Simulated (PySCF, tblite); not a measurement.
# C6H9PSe: geometry, infrared bands and NMR shifts

What infrared bands and NMR shifts should C6H9PSe (`C=C[P@](C)(=[Se])C#CC`) show?

The runs use tblite 0.8.0 and PySCF 2.14.0, with density-fitted response routines of our own; the level of theory stands in each step. All values are computed, except where a source is named. Atoms count from 0, in the outputs and in this text.

### 1 The starting structure

17 atoms, charge 0, multiplicity 1; geometry from: force field or distance geometry start.

Bonds of the start (Å): C0–C1 1.33, C1–P2 1.79, P2–C3 1.82, P2–Se4 2.17, P2–C5 1.75, C5–C6 1.20, C6–C7 1.47, C0–H8 1.10, C0–H9 1.09, C1–H10 1.10, C3–H11 1.13, C3–H12 1.09, C3–H13 1.11, C7–H14 1.11, C7–H15 1.11, C7–H16 1.11.

### 2 Geometry optimisation with GFN2-xTB

What the job is given:

```
{"job": {"kind": "relax", "xc": "GFN2-xTB", "basis": "xTB"}, "charge": 0, "multiplicity": 1}
C     -2.181600     1.897400     0.264500
C     -1.850900     0.712300    -0.247700
P     -0.824800    -0.472900     0.614400
C     -1.116000    -2.173600     0.030600
Se    -1.569000    -0.531100     2.647700
C      0.867400    -0.037300     0.464300
C      2.025400     0.258500     0.357800
C      3.452300     0.604300     0.256500
H     -1.815500     2.155200     1.264500
H     -2.818900     2.573600    -0.306000
H     -2.252600     0.506000    -1.247600
H     -0.150200    -2.726100     0.223500
H     -1.383900    -2.206200    -1.024600
H     -1.879400    -2.633400     0.684600
H      3.729800     1.426400     0.953800
H      3.662600     0.921900    -0.789400
H      4.098100    -0.262900     0.492600
```

Command:

```bash
> OMP_NUM_THREADS=1 python probes_run.py task.json out
```

The driver reads the jobs from task.json and runs them one after another.

Log:

```text
step      E/eV     max force
  0    -627.02724    2.370
  1    -627.15233    2.717
  2    -627.20046    2.012
  3    -627.25421    0.557
  4    -627.27581    0.451
  5    -627.32133    0.673
  6    -627.33578    0.419
  7    -627.34945    0.309
  8    -627.36435    0.434
  9    -627.38889    0.590
 10    -627.40578    0.370
 11    -627.41394    0.223
 12    -627.41987    0.203
 13    -627.42648    0.318
 14    -627.43304    0.274
 15    -627.43856    0.160
 16    -627.44211    0.106
 17    -627.44448    0.143
 18    -627.44631    0.117
 19    -627.44763    0.078
 20    -627.44858    0.073
 21    -627.44936    0.092
 22    -627.45014    0.089
 23    -627.45103    0.082
 24    -627.45209    0.091
 25    -627.45314    0.092
 26    -627.45398    0.082
 27    -627.45463    0.060
 28    -627.45531    0.073
 29    -627.45616    0.085
 30    -627.45714    0.108
 31    -627.45823    0.090
 32    -627.45952    0.099
 33    -627.46122    0.124
 34    -627.46341    0.148
 35    -627.46572    0.130
 36    -627.46753    0.110
 37    -627.46906    0.104
 38    -627.47093    0.156
 39    -627.47302    0.150
 40    -627.47458    0.137
 41    -627.47613    0.149
 42    -627.47790    0.115
 43    -627.48006    0.104
 44    -627.48166    0.089
 45    -627.48339    0.111
 46    -627.48472    0.103
 47    -627.48661    0.138
 48    -627.48897    0.146
 49    -627.49120    0.129
 50    -627.49298    0.114
 51    -627.49434    0.170
 52    -627.49564    0.148
 53    -627.49696    0.075
 54    -627.49758    0.048
 55    -627.49778    0.043
 56    -627.49807    0.059
 57    -627.49841    0.057
 58    -627.49882    0.054
 59    -627.49913    0.035
 60    -627.49934    0.038
 61    -627.49958    0.048
 62    -627.49993    0.057
 63    -627.50032    0.058
 64    -627.50066    0.058
 65    -627.50098    0.057
 66    -627.50138    0.055
 67    -627.50191    0.078
 68    -627.50269    0.100
 69    -627.50349    0.075
 70    -627.50405    0.087
 71    -627.50433    0.073
 72    -627.50475    0.049
 73    -627.50513    0.041
 74    -627.50532    0.035
 75    -627.50545    0.034
 76    -627.50565    0.038
 77    -627.50603    0.060
 78    -627.50660    0.073
 79    -627.50713    0.050
 80    -627.50742    0.040
 81    -627.50757    0.038
 82    -627.50770    0.035
 83    -627.50790    0.037
 84    -627.50816    0.040
 85    -627.50844    0.040
 86    -627.50870    0.044
 87    -627.50899    0.054
 88    -627.50930    0.050
 89    -627.50965    0.052
 90    -627.50997    0.047
 91    -627.51025    0.037
 92    -627.51048    0.041
 93    -627.51072    0.057
 94    -627.51105    0.051
 95    -627.51141    0.047
 96    -627.51166    0.034
 97    -627.51177    0.035
 98    -627.51189    0.025
 99    -627.51200    0.021
100    -627.51213    0.029
101    -627.51228    0.030
102    -627.51240    0.022
103    -627.51249    0.023
104    -627.51258    0.020
105    -627.51269    0.024
106    -627.51278    0.054
107    -627.51285    0.039
108    -627.51290    0.015
109    -627.51293    0.014
110    -627.51296    0.018
111    -627.51303    0.020
112    -627.51312    0.031
113    -627.51322    0.022
114    -627.51331    0.024
115    -627.51343    0.029
116    -627.51360    0.029
117    -627.51379    0.035
118    -627.51392    0.022
119    -627.51405    0.041
120    -627.51421    0.038
121    -627.51443    0.035
122    -627.51459    0.045
123    -627.51468    0.023
124    -627.51474    0.020
125    -627.51478    0.020
126    -627.51484    0.021
127    -627.51490    0.020
128    -627.51497    0.018
129    -627.51504    0.020
130    -627.51510    0.016
131    -627.51514    0.014
132    -627.51516    0.009
```

Along the way: (not every step is listed)

| step | energy from step 0 (eV) | largest force (eV/Å) |
| --- | --- | --- |
| 0 | 0.0000 | 2.3705 |
| 1 | -0.1251 | 2.7174 |
| 2 | -0.1732 | 2.0124 |
| 3 | -0.2270 | 0.5567 |
| 4 | -0.2486 | 0.4511 |
| 5 | -0.2941 | 0.6731 |
| 6 | -0.3085 | 0.4186 |
| 7 | -0.3222 | 0.3092 |
| 8 | -0.3371 | 0.4342 |
| 19 | -0.4204 | 0.0777 |
| 30 | -0.4299 | 0.1076 |
| 41 | -0.4489 | 0.1489 |
| 52 | -0.4684 | 0.1480 |
| 63 | -0.4731 | 0.0578 |
| 74 | -0.4781 | 0.0346 |
| 85 | -0.4812 | 0.0398 |
| 96 | -0.4844 | 0.0340 |
| 107 | -0.4856 | 0.0393 |
| 118 | -0.4867 | 0.0218 |
| 127 | -0.4877 | 0.0203 |
| 128 | -0.4877 | 0.0185 |
| 129 | -0.4878 | 0.0202 |
| 130 | -0.4879 | 0.0159 |
| 131 | -0.4879 | 0.0139 |
| 132 | -0.4879 | 0.0094 |

Distances of close pairs at the start and the end, largest changes first:

| bond | before (Å) | after (Å) | change (Å) |
| --- | --- | --- | --- |
| P2–Se4 | 2.166 | 2.092 | -0.074 |
| C3–H11 | 1.129 | 1.090 | -0.040 |
| C6–C7 | 1.472 | 1.441 | -0.031 |
| C1–P2 | 1.789 | 1.818 | +0.029 |
| C7–H14 | 1.113 | 1.090 | -0.024 |
| C7–H15 | 1.113 | 1.090 | -0.023 |
| C7–H16 | 1.107 | 1.090 | -0.017 |
| C3–H13 | 1.105 | 1.090 | -0.016 |

The end geometry stands in the next job.

### 3 Vibrational analysis with GFN2-xTB

What the job is given:

```
{"job": {"kind": "ir", "xc": "GFN2-xTB", "basis": "xTB"}, "charge": 0, "multiplicity": 1}
C     -2.537364     1.656972     0.291273
C     -1.663898     0.812701    -0.226786
P     -0.764917    -0.365406     0.825796
C     -1.115207    -2.003874     0.077252
Se    -1.159450    -0.257719     2.877902
C      0.914452    -0.065221     0.392437
C      2.088744     0.203736     0.323102
C      3.488525     0.496823     0.148541
H     -2.734847     1.652862     1.353570
H     -3.082670     2.370914    -0.304502
H     -1.422714     0.782568    -1.282029
H     -0.496251    -2.745956     0.580567
H     -0.901839    -2.002022    -0.989897
H     -2.164263    -2.241877     0.250918
H      3.780514     1.295692     0.829511
H      3.682735     0.812381    -0.876318
H      4.081451    -0.390544     0.368215
```

Log:

```text
mode    cm-1     km/mol
  1     -21.5      0.03
  2      48.4      0.70
  3      57.0      2.45
  4      90.1      0.82
  5     134.0      0.88
  6     146.5      0.11
  7     173.1      0.82
  8     198.9      0.75
  9     242.2      9.95
 10     260.8      8.28
 11     314.0      5.95
 12     321.2      6.09
 13     360.9      5.05
 14     420.6      7.83
 15     535.8     14.54
 16     600.2     97.38
 17     693.9     72.01
 18     742.0     90.95
 19     844.5    134.06
 20     848.6     99.12
 21     903.7      8.90
 22     973.7     28.86
 23     999.5     24.34
 24    1010.6      7.95
 25    1013.8      5.23
 26    1104.0      0.67
 27    1212.8     13.42
 28    1301.8      7.18
 29    1375.7     13.18
 30    1379.7      5.49
 31    1412.2      2.78
 32    1425.1      1.85
 33    1437.0      8.88
 34    1438.7      9.66
 35    1659.9      4.56
 36    2304.4    203.24
 37    2995.3      1.03
 38    3000.3      4.79
 39    3006.0     13.00
 40    3007.6     12.66
 41    3009.2      9.78
 42    3014.2     11.01
 43    3027.7     22.92
 44    3067.3      3.25
 45    3108.8     25.72
```

The strongest bands and the atoms that carry them (share of the mass-weighted mode):

| cm⁻¹ | km/mol | atoms |
| --- | --- | --- |
| 600 | 97.4 | P2 51 %, C7 15 % |
| 694 | 72.0 | C1 32 %, P2 32 % |
| 742 | 91.0 | P2 42 %, C3 41 % |
| 844 | 134.1 | H12 35 %, H13 32 %, C3 18 % |
| 849 | 99.1 | H11 41 %, C3 17 %, H13 15 %, H12 12 % |
| 974 | 28.9 | H10 33 %, H9 25 %, H8 21 %, C0 11 % |
| 2304 | 203.2 | C6 54 %, C5 45 % |
| 3109 | 25.7 | H9 77 %, H8 13 % |

### 4 Nuclear shieldings: PBE0/pcSseg-1

Same as in step 3 but for these lines:

```diff
@@ -1,2 +1,2 @@
-{"job": {"kind": "ir", "xc": "GFN2-xTB", "basis": "xTB"}, "charge": 0, "multiplicity": 1}
+{"job": {"kind": "nmr", "xc": "PBE0", "basis": "pcSseg-1"}, "charge": 0, "multiplicity": 1}
 C     -2.537364     1.656972     0.291273
```

With the program's defaults for keys left out, this is: GIAO PBE0/pcSseg-1 NMR shielding, non-relativistic, gas phase.

Log:

```text
coarse grid: 67072 points
cycle   1  E = -2975.8326415328  dE =  7.002e-02  |g| = 7.789e-01  |ddm| = 4.340e+00
cycle   2  E = -2975.8324236815  dE =  2.179e-04  |g| = 5.562e-01  |ddm| = 1.800e+00
cycle   3  E = -2975.8916590796  dE = -5.924e-02  |g| = 2.416e-01  |ddm| = 1.326e+00
cycle   4  E = -2975.9058719076  dE = -1.421e-02  |g| = 8.203e-02  |ddm| = 4.522e-01
cycle   5  E = -2975.9072407881  dE = -1.369e-03  |g| = 3.555e-02  |ddm| = 1.075e-01
cycle   6  E = -2975.9075222369  dE = -2.814e-04  |g| = 9.150e-03  |ddm| = 3.112e-02
cycle   7  E = -2975.9075436105  dE = -2.137e-05  |g| = 1.971e-03  |ddm| = 1.119e-02
cycle   8  E = -2975.9075444376  dE = -8.271e-07  |g| = 7.175e-04  |ddm| = 2.911e-03
final grid: 140600 points
cycle   9  E = -2975.9075773900  dE =  1.370e-07  |g| = 1.079e-03  |ddm| = 3.919e-03
cycle  10  E = -2975.9075769617  dE =  4.283e-07  |g| = 1.676e-03  |ddm| = 4.607e-03
cycle  11  E = -2975.9075777189  dE = -7.572e-07  |g| = 2.337e-04  |ddm| = 2.745e-03
cycle  12  E = -2975.9075777319  dE = -1.302e-08  |g| = 5.374e-05  |ddm| = 2.222e-04
cycle  13  E = -2975.9075777326  dE = -6.767e-10  |g| = 4.656e-06  |ddm| = 5.052e-05
converged SCF energy = -2975.9075777326

GIAO shielding tensors (ppm)
atom      isotropic    diamagn.    paramagn.     s11        s22        s33       span
  0 C       42.489     252.602    -210.113    -80.844     30.438    177.872    258.716
  1 C       46.087     262.839    -216.752    -65.637     53.125    150.774    216.411
  2 P      310.112     963.704    -653.592    213.255    248.870    468.210    254.955
  3 C      156.449     253.342     -96.893    137.285    144.776    187.286     50.002
  4 Se    2145.207    2999.827    -854.620   1926.076   2225.971   2283.573    357.497
  5 C      104.641     275.076    -170.435      9.217     24.101    280.607    271.390
  6 C       72.832     271.747    -198.914     -9.054     -1.184    228.734    237.788
  7 C      180.972     254.985     -74.013    172.188    173.160    197.567     25.379
  8 H       24.623      30.668      -6.046     20.637     21.958     31.273     10.636
  9 H       25.070      28.348      -3.278     22.536     24.532     28.141      5.605
 10 H       25.116      33.576      -8.459     22.949     24.073     28.326      5.377
 11 H       29.687      29.603       0.084     26.217     27.921     34.924      8.707
 12 H       29.810      31.389      -1.579     25.411     27.190     36.828     11.417
 13 H       30.217      28.876       1.342     26.458     28.282     35.912      9.454
 14 H       29.518      28.313       1.206     24.333     28.059     36.163     11.831
 15 H       29.612      30.718      -1.106     24.280     27.829     36.727     12.447
 16 H       29.521      28.233       1.288     24.330     27.883     36.349     12.019
```

Wall time 1.9 min (1 thread, shared host).

Shifts follow as δ = σ(reference) − σ, with reference shieldings (ppm) from runs at the same level and on the same kind of geometry: ¹H TMS 31.72, ¹³C TMS 186.9, ³¹P H3PO4 318.4, ⁷⁷Se Me2Se 1758. The references are single molecules in the gas phase, so shifts against H2O, NH3, PH3, H3PO4 or CFCl3 are not on the usual liquid scales and can be off by tens of ppm. Atoms listed in one row are averaged.

| atoms | environment | σ (ppm) | δ (ppm) |
| --- | --- | --- | --- |
| C0 | terminal =CH2 carbon | 42.5 | 144.4 |
| C1 | alkene CH | 46.1 | 140.8 |
| C6 | alkyne carbon | 72.8 | 114.1 |
| C5 | alkyne carbon | 104.6 | 82.3 |
| C3 | methyl carbon bonded to P | 156.4 | 30.5 |
| C7 | propargylic methyl carbon | 181.0 | 6.0 |
| H8 | hydrogen on a terminal =CH2 carbon | 24.62 | 7.09 |
| H9 | hydrogen on a terminal =CH2 carbon | 25.07 | 6.65 |
| H10 | hydrogen on an alkene CH | 25.12 | 6.60 |
| H14, H15, H16 | hydrogen on a propargylic methyl carbon | 29.55 | 2.17 |
| H11, H12, H13 | hydrogen on a methyl carbon bonded to P | 29.90 | 1.81 |
| P2 | phosphorus bonded to 3 C, Se | 310.1 | 8.3 |
| Se4 | selenium bonded to P | 2145 | -387 |

The run also stored atomic charges by several schemes (e):

| atoms | Mulliken | IAO | Hirshfeld | ESP fit |
| --- | --- | --- | --- | --- |
| C0 | -0.07 | -0.26 | -0.07 | -0.30 |
| C1 | -0.39 | -0.39 | -0.10 | -0.07 |
| P2 | 0.52 | 1.07 | 0.34 | 0.17 |
| C3 | -0.37 | -0.64 | -0.16 | -0.58 |
| Se4 | -0.41 | -0.55 | -0.30 | -0.29 |
| C5 | -0.18 | -0.37 | -0.14 | -0.27 |
| C6 | -0.29 | 0.04 | 0.00 | 0.20 |
| C7 | -0.18 | -0.44 | -0.09 | -0.53 |

Mayer bond orders: C0–C1 1.97, C1–P2 0.91, P2–C3 1.02, P2–Se4 1.61, P2–C5 0.82, C5–C6 2.73, C6–C7 1.20.

### 5 What came out

| quantity | value |
| --- | --- |
| strongest single infrared mode (GFN2-xTB) | 2304 cm⁻¹, 203 km/mol |
| zero-point energy (GFN2-xTB) | 78.9 kcal/mol |
| ¹³C shifts against TMS (PBE0/pcSseg-1) | 144.4, 140.8, 114.1, 82.3, 30.5, 6.0 ppm |
| ¹H shifts against TMS (PBE0/pcSseg-1, means over atoms taken as alike) | 7.09, 6.65, 6.60, 2.17, 1.81 ppm |
| ³¹P shifts against H3PO4 (PBE0/pcSseg-1) | 8.3 ppm |
| ⁷⁷Se shifts against Me2Se (PBE0/pcSseg-1) | -387 ppm |

**Reading.** The optimisation took 132 steps and gained 0.488 eV; among the close pairs (by a distance rule), P2–Se4 changed most, from 2.166 to 2.092 Å. The lowest mode is imaginary (22i cm⁻¹), so the xTB geometry is not a minimum. The strongest single mode, at 2304 cm⁻¹, moves mainly C6 and C5. GFN2-xTB is a fitted tight-binding method: band positions and strengths are rough. Its intensities can rank the bands wrongly. C0 (terminal =CH2 carbon) lies farthest downfield among carbon, at 144.4 ppm; an sp2 carbon of a C=C bond. At PBE0/pcSseg-1: Shielding is most anisotropic at Se4 (span 357 ppm, paramagnetic term -855 ppm). Spin-orbit coupling is left out, which matters for shieldings and couplings at and beside the heavy atoms.
